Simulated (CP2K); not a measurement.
**CH6BNO2 (SMILES COB(N)O): GFN1-xTB**

Aim: the vertical ionisation energy of CH6BNO2 at GFN1-xTB, from 2 runs. 

The calculation is run with CP2K 2026.2.

4 further runs of the same task are left out: 3 that didn't finish, 1 set aside as unsound or not needed. Runs told in other sessions of the task aren't counted.

**1. The structure to begin with**

CH6BNO2: 11 atoms, total charge 0, spin state singlet. As SMILES, `COB(N)O`. The coordinates come from a PBE0-D4/def2-TZVP relaxation. This is one conformer, not always the lowest.

Bond lengths: C1–O2 1.404 Å, O2–B3 1.375 Å, B3–N4 1.409 Å, B3–O5 1.372 Å, C1–H6 1.096 Å, C1–H7 1.091 Å, C1–H8 1.096 Å, N4–H9 1.002 Å, N4–H10 1.003 Å, O5–H11 0.959 Å. Some angles: C1–O2–B3 120.9°, O2–B3–N4 123.5°, O2–B3–O5 117.8°, N4–B3–O5 118.7°, O2–C1–H6 111.6°, O2–C1–H7 108.2°, O2–C1–H8 111.6°, B3–N4–H9 124.4°, B3–N4–H10 121.1°, B3–O5–H11 111.1°.

**2. The energy at GFN1-xTB**

File molecule.xyz:

```xyz
11

C      0.713500     0.851600     1.129700
O     -0.446700     0.102500     0.878500
B     -0.644000    -0.506700    -0.338400
N      0.275800    -0.431900    -1.403700
O     -1.801000    -1.223100    -0.514800
H      0.801300     1.701800     0.443100
H      0.654400     1.238600     2.147600
H      1.616900     0.236000     1.047600
H      1.144100     0.066300    -1.366900
H      0.095200    -0.890900    -2.277500
H     -2.344100    -1.201100     0.275400
```

File run.inp:

```
&GLOBAL
   PROJECT_NAME run
   RUN_TYPE ENERGY
   PRINT_LEVEL MEDIUM
&END GLOBAL

&FORCE_EVAL
   METHOD Quickstep
   &DFT
      &QS
         METHOD XTB
         EPS_DEFAULT 1.0E-10
         &XTB
            GFN_TYPE 1
            CHECK_ATOMIC_CHARGES F
         &END XTB
      &END QS
      &POISSON
         PERIODIC NONE
         POISSON_SOLVER ANALYTIC
      &END POISSON
      &SCF
         SCF_GUESS ATOMIC
         EPS_SCF 1.0E-07
         MAX_SCF 80
         ADDED_MOS 4
         &DIAGONALIZATION
            ALGORITHM STANDARD
         &END DIAGONALIZATION
         &MIXING
            METHOD DIRECT_P_MIXING
            ALPHA 0.4
         &END MIXING
      &END SCF
      &PRINT
         &MOMENTS
            PERIODIC F
            REFERENCE COM
            MAX_MOMENT 1
         &END MOMENTS
         &MO ON
            ENERGIES T
            OCCUPATION_NUMBERS T
            NDIGITS 6
            &EACH
               QS_SCF 0
            &END EACH
            ADD_LAST NUMERIC
         &END MO
         &HIRSHFELD OFF
         &END HIRSHFELD
      &END PRINT
   &END DFT
   &SUBSYS
      &CELL
         ABC 14 12.9 14.4
         PERIODIC NONE
      &END CELL
      &TOPOLOGY
         COORD_FILE_NAME molecule.xyz
         COORD_FILE_FORMAT XYZ
         &CENTER_COORDINATES
         &END CENTER_COORDINATES
      &END TOPOLOGY
   &END SUBSYS
&END FORCE_EVAL
```

Launch:

```sh
$ OMP_NUM_THREADS=1 cp2k.psmp run.inp > run.out
```

The program printed:

```text
CP2K| version string:                                       CP2K version 2026.2
[...]
 GLOBAL| Method name                                                        CP2K
[...]
 GLOBAL| Run type                                                         ENERGY
[...]
                             - Atoms:                                         11
[...]
                             - Spherical basis functions:                     32
[...]
 Number of electrons:                                                         30
[...]
     1 P_Mix/Diag. 0.40E+00    0.0     0.80660244       -19.2610331675 -1.93E+01
[...]
    14 DIIS/Diag.  0.73E-07    0.0     0.00000004       -19.4904251019 -5.33E-14
  *** SCF run converged in    14 steps ***
[...]
 TB_DIPOLE| Moment [Debye]          1.64637856       0.93411698       0.04255101
 TB_DIPOLE| Derivative [a.u.]       0.00000000       0.00000000       0.00000000
[...]
 ENERGY| Total FORCE_EVAL ( QS ) energy [hartree]            -19.490425101872280
[...]
```

It took 0.54 s on 1 thread of Arm Neoverse N1, shared host; peak memory 0.15 GiB.

**3. The doublet cation, same level**

molecule.xyz is that of step 2.

File molecule.inp:

```
&GLOBAL
  PROJECT molecule
  RUN_TYPE ENERGY
  PRINT_LEVEL MEDIUM
&END GLOBAL

&FORCE_EVAL
  METHOD QS
  &DFT
    CHARGE 1
    MULTIPLICITY 2
    UKS T
    &QS
      METHOD XTB
      EPS_DEFAULT 1.0E-10
      &XTB
        GFN_TYPE 1
        CHECK_ATOMIC_CHARGES F
      &END XTB
    &END QS
    &POISSON
      PERIODIC NONE
      POISSON_SOLVER ANALYTIC
    &END POISSON
    &SCF
      SCF_GUESS ATOMIC
      EPS_SCF 1.0E-07
      MAX_SCF 40
      &OT ON
        MINIMIZER CG
        PRECONDITIONER FULL_SINGLE_INVERSE
      &END OT
      &OUTER_SCF
        EPS_SCF 1.0E-07
        MAX_SCF 10
      &END OUTER_SCF
    &END SCF
    &PRINT
      &MOMENTS
        PERIODIC F
        REFERENCE COM
        MAX_MOMENT 1
      &END MOMENTS
      &MO_CUBES
        NLUMO 3
        NHOMO -1
        WRITE_CUBE F
      &END MO_CUBES
      &HIRSHFELD OFF
      &END HIRSHFELD
    &END PRINT
  &END DFT
  &SUBSYS
    &CELL
      ABC [angstrom] 14 12.9 14.4
      PERIODIC NONE
    &END CELL
    &TOPOLOGY
      COORD_FILE_NAME molecule.xyz
      COORD_FILE_FORMAT XYZ
      &CENTER_COORDINATES
      &END CENTER_COORDINATES
    &END TOPOLOGY
  &END SUBSYS
&END FORCE_EVAL
```

Launch:

```sh
$ OMP_NUM_THREADS=1 cp2k.psmp -i molecule.inp > molecule.out 2>&1
```

The program printed:

```text
CP2K| version string:                                       CP2K version 2026.2
[...]
 GLOBAL| Method name                                                        CP2K
[...]
 GLOBAL| Run type                                                         ENERGY
[...]
                             - Atoms:                                         11
[...]
                             - Spherical basis functions:                     32
[...]
 Number of electrons:                                                         15
[...]
     1 OT CG       0.80E-01    0.0     0.07192561       -18.6727004101 -1.87E+01
[...]
    32 OT CG       0.17E+00    0.0     0.00000009       -18.9317990224 -1.44E-12
  *** SCF run converged in    32 steps ***
[...]
 TB_DIPOLE| Moment [Debye]          4.02892094       1.73357167      -1.23594956
 TB_DIPOLE| Derivative [a.u.]       0.00000000       0.00000000       0.00000000
[...]
 ENERGY| Total FORCE_EVAL ( QS ) energy [hartree]            -18.931799022395598
[...]
```

It took 1.4 s on 1 thread of Arm Neoverse N1, shared host; peak memory 0.15 GiB.

**4. What came out**

At GFN1-xTB:

| quantity | value |
| --- | --- |
| singlet CH6BNO2: total energy | -19.49043 Eh |
| singlet CH6BNO2: dipole moment (from atomic charges alone) | 1.89 D |
| singlet CH6BNO2: HOMO energy | -11.10 eV |
| singlet CH6BNO2: LUMO energy | -3.78 eV |
| singlet CH6BNO2: HOMO–LUMO gap | 7.32 eV |
| singlet CH6BNO2: dispersion energy | -7.44 kJ/mol |
| doublet cation: total energy | -18.93180 Eh |
| doublet cation: HOMO energy (highest over α and β) | -18.91 eV |
| doublet cation: dispersion energy | -7.44 kJ/mol |
| vertical ionisation energy (to the doublet cation) | 15.201 eV |

**Reading.** The vertical ionisation energy comes to 15.20 eV (351 kcal/mol). xTB total energies overstate such differences by several eV unless an empirical shift is taken off; none is applied here. The dipole (singlet CH6BNO2) comes from point charges on the atoms alone, without atomic dipoles, so it is partial.
